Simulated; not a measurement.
# TaB2Mo2: a trial structure relaxed, part 2 of 2

Where does this trial cell of TaB2Mo2 go when cell and atoms are let free?

DFT PBE, scalar-relativistic, plane waves, PAW.

## 5. Final relaxation

The end of the coarse run is made exact in the group found at a tolerance of 0.06 Å and reduced to its primitive cell.

File input.yaml:

```yaml
crystal:
  lattice:
    - [4.0578301471, 0.0, 0.0]
    - [0.0, 4.0578301471, 0.0]
    - [0.0, 0.0, 4.804267862]
  atoms:
    - { symbol: Ta, position: [0.5, 0.5, 0.0] }
    - { symbol: B, position: [0.0, 0.5, 0.5] }
    - { symbol: B, position: [0.5, 0.0, 0.5] }
    - { symbol: Mo, position: [0.0, 0.0, 0.0] }
    - { symbol: Mo, position: [0.0, 0.0, 0.5] }
basis:
  ecutwfc: 420
kpoints:
  mp_grid: { grid: [10, 10, 8] }
hamiltonian:
  xc: pbe
scf:
  occupations: { method: gaussian, width: 0.1 }
output:
  forces: true
  stress: true
  eigenvalues: true
  write_density: true
  write_potential: true
  elf: true
  volumetric_format: npy
relax:
  adjacent_minimum: "off"
  f_tol: 0.01
  max_steps: 80
  cell: { stress_tol: 0.05 }
```

Launch:

```sh
$ dft run input.yaml --threads 1 --pin off --max-ram 2560MiB --backend cpu --events-out ev --progress --plain --runs-dir out
```

Log (excerpt; [...] marks lines left out):

```text
Warning: RAYON_NUM_THREADS=1 ignored (pool sized by the plan → 1); use --threads N
[...]
Pseudopotentials: kind: paw
Pseudopotential: Ta, paw, valence charge 13, recommended cutoff 420 eV (normal), Ta.paw
Pseudopotential: B, paw, valence charge 3, recommended cutoff 420 eV (normal), B.paw
Pseudopotential: Mo, paw, valence charge 14, recommended cutoff 420 eV (normal), Mo.paw
Functional definition: PBE
[...]
Crystal: 5 atoms, lattice volume = 79.107 Å³
Basis set: ecut = 420 eV, 1561 PW (Γ), exchange–correlation on 60×60×72 points (8 copies of the dense FFT grid, shifted against one another)
Bands: 29, of which v1, the nominal top of the filled ones, is band 24 counted from 1 (23 counted from 0)
Symmetry: 16 space group operations
Space group: P4/mmm (ITA 123), of the structure as read, at distance tolerance 4.3e-5 Å
k-points: 105 of 800
[...]
--- Stress (GPa, compression-positive) ---
       -0.009616      -0.000000       0.000000
       -0.000000      -0.009616       0.000000
        0.000000       0.000000       0.015829
  P = ⅓ Tr σ = -0.0011 GPa (-0.011 kbar)
--- Band table (eV; the first three rows and the last of 105) ---
[...]
--- Relaxed structure (3 steps of the walk, 3 accepted, 1 SCFs on fresh bases) ---
  F+E_penalty+E_count = -20148.44810456 eV   max|allowed force component| = 4.035e-28 eV/Å   (the final SCF, on the basis selected at the relaxed cell)
  cell:  # Å, volume = 78.9027 Å³
    - [4.053968410219169, -5.120219355953755e-35, 0.0]
    - [-5.120219355953755e-35, 4.053968410219169, 0.0]
    - [0.0, 0.0, 4.800990753190941]
  atoms:
    - { symbol: Ta, position: [0.5, 0.5, 0.0] }
    - { symbol: B, position: [-1.4090300271650832e-36, 0.5, 0.5000000000000001] }
    - { symbol: B, position: [0.5, 1.8539868778489239e-38, 0.5000000000000001] }
    - { symbol: Mo, position: [9.084535701459089e-37, -7.415947511395176e-38, 0.0] }
    - { symbol: Mo, position: [9.084535701459089e-37, -7.415947511395176e-38, 0.5000000000000001] }
```

Wall time 68 s (1 thread of Arm Neoverse V1, shared host); peak memory 0.49 GiB.

Relaxation path:

```csv
step,energy from step 1 (eV/cell),largest force component (eV/Å),pressure (GPa),volume (Å³)
1,0.0000,0.0000,-0.39,79.11
2,-0.0004,0.0000,0.11,78.84
3,-0.0004,0.0000,0.00,78.90
4,-0.0003,0.0000,0.00,78.90
```

Step 1 is the start. Step 4 repeats the geometry before it on a plane-wave basis chosen anew for that cell, so its energy need not be comparable with the rows above.

|  | before | after | change |
| --- | --- | --- | --- |
| a (Å) | 4.058 | 4.054 | -0.1 % |
| b (Å) | 4.058 | 4.054 | -0.1 % |
| c (Å) | 4.804 | 4.801 | -0.1 % |
| volume (Å³/atom) | 15.82 | 15.78 | -0.3 % |
| shortest distance (Å) | 2.029 | 2.027 | -0.1 % |
| space group (0.01 Å) | P4/mmm | P4/mmm | same |

The run keeps the 16 symmetry operations of the start, so it could not have lowered the symmetry.

Density in a lattice plane of the grid's cell (edges 4.05 and 4.80 Å, at 0.000 of the third edge), which holds B and Mo.

Ten even steps from ' ' (0.12 e/Å³) to '@' (6.60 e/Å³):
```
@@@@##==..                      ..==##@@
####++::..                      ..::++##
==--::..                          ..::--
....                                  ..
                                        
....                                  ..
==--::..                          ..::--
%%##++::..                      ..::++##
@@@@##==::..                  ..::==##@@
@@@@%%++::........      ........::++%%@@
@@@@##==::..                  ..::==##@@
%%##++::..                      ..::++##
==--::..                          ..::--
....                                  ..
                                        
....                                  ..
==--::..                          ..::--
####++::..                      ..::++##
@@@@##==..                      ..==##@@
@@@@%%++::                      ::++%%@@
```
Columns run along the first of these edges and rows up along the second, over one cell in 20 and 20 even steps from the bottom left corner. Atoms in the plane (fractional): B at (0.50, 0.50), Mo at (0.00, 0.00), Mo at (0.00, 0.50).

ELF in the same plane.

Ten even steps from '0' (0.00) to '9' (0.75):
```
67985223444443225897
99863122333332213689
98632123333333212368
55432333333333332345
44333445555555443334
55433457777777543345
98643368987898633468
99974479854589744799
67996589720279856997
46997589610169857996
67996589720279856997
99974479854589744799
98643368987898633468
55433457777777543345
44333445555555443334
55432333333333332345
98632123333333212368
99863122333332213689
67985223444443225897
35996323455543236995
```
Columns run along the first of these edges and rows up along the second, over one cell in 20 and 20 even steps from the bottom left corner. Atoms in the plane (fractional): B at (0.50, 0.50), Mo at (0.00, 0.00), Mo at (0.00, 0.50).

Both are smooth fields of the valence electrons: close to the nuclei they are not physical.

Maxima of ELF outside the ion cores: 0.77 on the B–Mo line, 0.7 Å from B.

## 6. Changed: hubbard.sites [{species: Mo, l: d, u_eff: 2.0}], hubbard.double_counting fll, occupations.method tetrahedron_uncorrected, width left out

File input.yaml:

```yaml
crystal:
  lattice:
    - [4.0539684102, 0.0, 0.0]
    - [0.0, 4.0539684102, 0.0]
    - [0.0, 0.0, 4.8009907532]
  atoms:
    - { symbol: Ta, position: [0.5, 0.5, 0.0] }
    - { symbol: B, position: [0.0, 0.5, 0.5] }
    - { symbol: B, position: [0.5, 0.0, 0.5] }
    - { symbol: Mo, position: [0.0, 0.0, 0.0] }
    - { symbol: Mo, position: [0.0, 0.0, 0.5] }
basis:
  ecutwfc: 420
kpoints:
  mp_grid: { grid: [10, 10, 8] }
hamiltonian:
  xc: pbe
  hubbard: { sites: [{ species: Mo, l: d, u_eff: 2.0 }], double_counting: fll }
scf:
  occupations: { method: tetrahedron_uncorrected }
output:
  forces: true
  eigenvalues: true
  stress: true
```

Launch:

```sh
$ dft run input.yaml --threads 1 --pin off --max-ram 2560MiB --backend cpu --events-out ev --progress --plain --runs-dir out
```

Log (excerpt; [...] marks lines left out):

```text
Warning: RAYON_NUM_THREADS=1 ignored (pool sized by the plan → 1); use --threads N
Ta: projections on atomic orbitals take those of the free atom [Kr 4d10 4f14] 5s2 5p6 5d3 6s2, of charge +0.00 (hamiltonian.pseudopotentials.projection_atoms); the dataset's partial waves leave at most 6.0e-5 of an orbital's norm unspanned inside its sphere
B: projections on atomic orbitals take those of the free atom [He] 2s2 2p1, of charge +0.00 (hamiltonian.pseudopotentials.projection_atoms); the dataset's partial waves leave at most 3.0e-9 of an orbital's norm unspanned inside its sphere
Mo: projections on atomic orbitals take those of the free atom [Ar 3d10] 4s2 4p6 4d5 5s1, of charge +0.00 (hamiltonian.pseudopotentials.projection_atoms); the dataset's partial waves leave at most 6.0e-6 of an orbital's norm unspanned inside its sphere
[...]
[... 1 set-up line as earlier in the session ...]
[...]
SCF iter  11: F=-20143.659720 eV  HF=-20143.659720 eV  |F-HF|=5.81e-9  |Δ(HF+E_count)|=   1.07e-8  Δρ=2.81e-6  dr2=9.72e-9  ethr=2.13e-10  ⟨swp⟩=7.0  Hψ=11324  notcnv=0
[...]
SCF converged after 11 iterations
Free energy (F): -20143.659720 eV
[...]
E sigma→0 (E₀):  -20143.659720 eV
Entropy (-TS):   -0.000151 eV (-0.030 meV/atom)
Fermi energy:    14.126039 eV
[...]
--- Forces (eV/Å), atoms counted from 1 ---
  atom   1  Ta     0.00000000     0.00000000     0.00000000
  atom   2  B      0.00000000    -0.00000000     0.00000000
  atom   3  B     -0.00000000    -0.00000000     0.00000000
  atom   4  Mo    -0.00000000     0.00000000     0.00000000
  atom   5  Mo    -0.00000000    -0.00000000     0.00000000
[...]
--- Stress (GPa, compression-positive) ---
       -0.001087       0.000000       0.000000
        0.000000      -0.001087       0.000000
        0.000000       0.000000       1.049796
  P = ⅓ Tr σ = 0.3492 GPa (3.492 kbar)
--- Band table (eV; the first three rows and the last of 105) ---
[...]
Occupation matrices written to <dir>
```

It took 25 s on 1 thread of Arm Neoverse V1, shared host; peak memory 0.66 GiB.

| run | ending | energy change | pressure (GPa) | gap (eV) | force (eV/Å) | cycles | time |
| --- | --- | --- | --- | --- | --- | --- | --- |
| step 5 | converged | 0 | 0.0 | 0.00 | 0.00 | - | 68 s |
| variant | converged | +955.6 meV/atom (σ→0) (U changed: no physical gain or loss) | 0.3 | 0.00 | 0.00 | 11 | 25 s |

Changing the Hubbard U and smearing moves the energy by +955.6 meV/atom (σ→0 values), and the pressure goes from 0.0 to 0.3 GPa. The U term adds an energy of its own, so the shift says nothing about which run is better.

## 7. Summary of results

The summary covers parts 1 to 2. Changes of volume or cell count from the first structure of part 1.

| quantity | value |
| --- | --- |
| symmetry at the end (tolerance 0.05 Å) | space group P4/mmm (No. 123) |
| conventional cell | a = 4.054 Å, b = 4.054 Å, c = 4.801 Å, α = 90.00°, β = 90.00°, γ = 90.00° |
| volume | 15.78 Å³/atom |
| energy over the elements | +1.54 eV/atom |
| gap on the mesh | none (metal) |

What this shows: The space group P4/mmm (No. 123) is kept, and the volume per atom grows by 3.5 % from the first guess. With a positive formation energy it can't be a ground state. No finished test with a distortion of lower symmetry is shown, so the end may be a saddle point. Spin-orbit coupling is left out for Ta. Other magnetic orders were not searched.
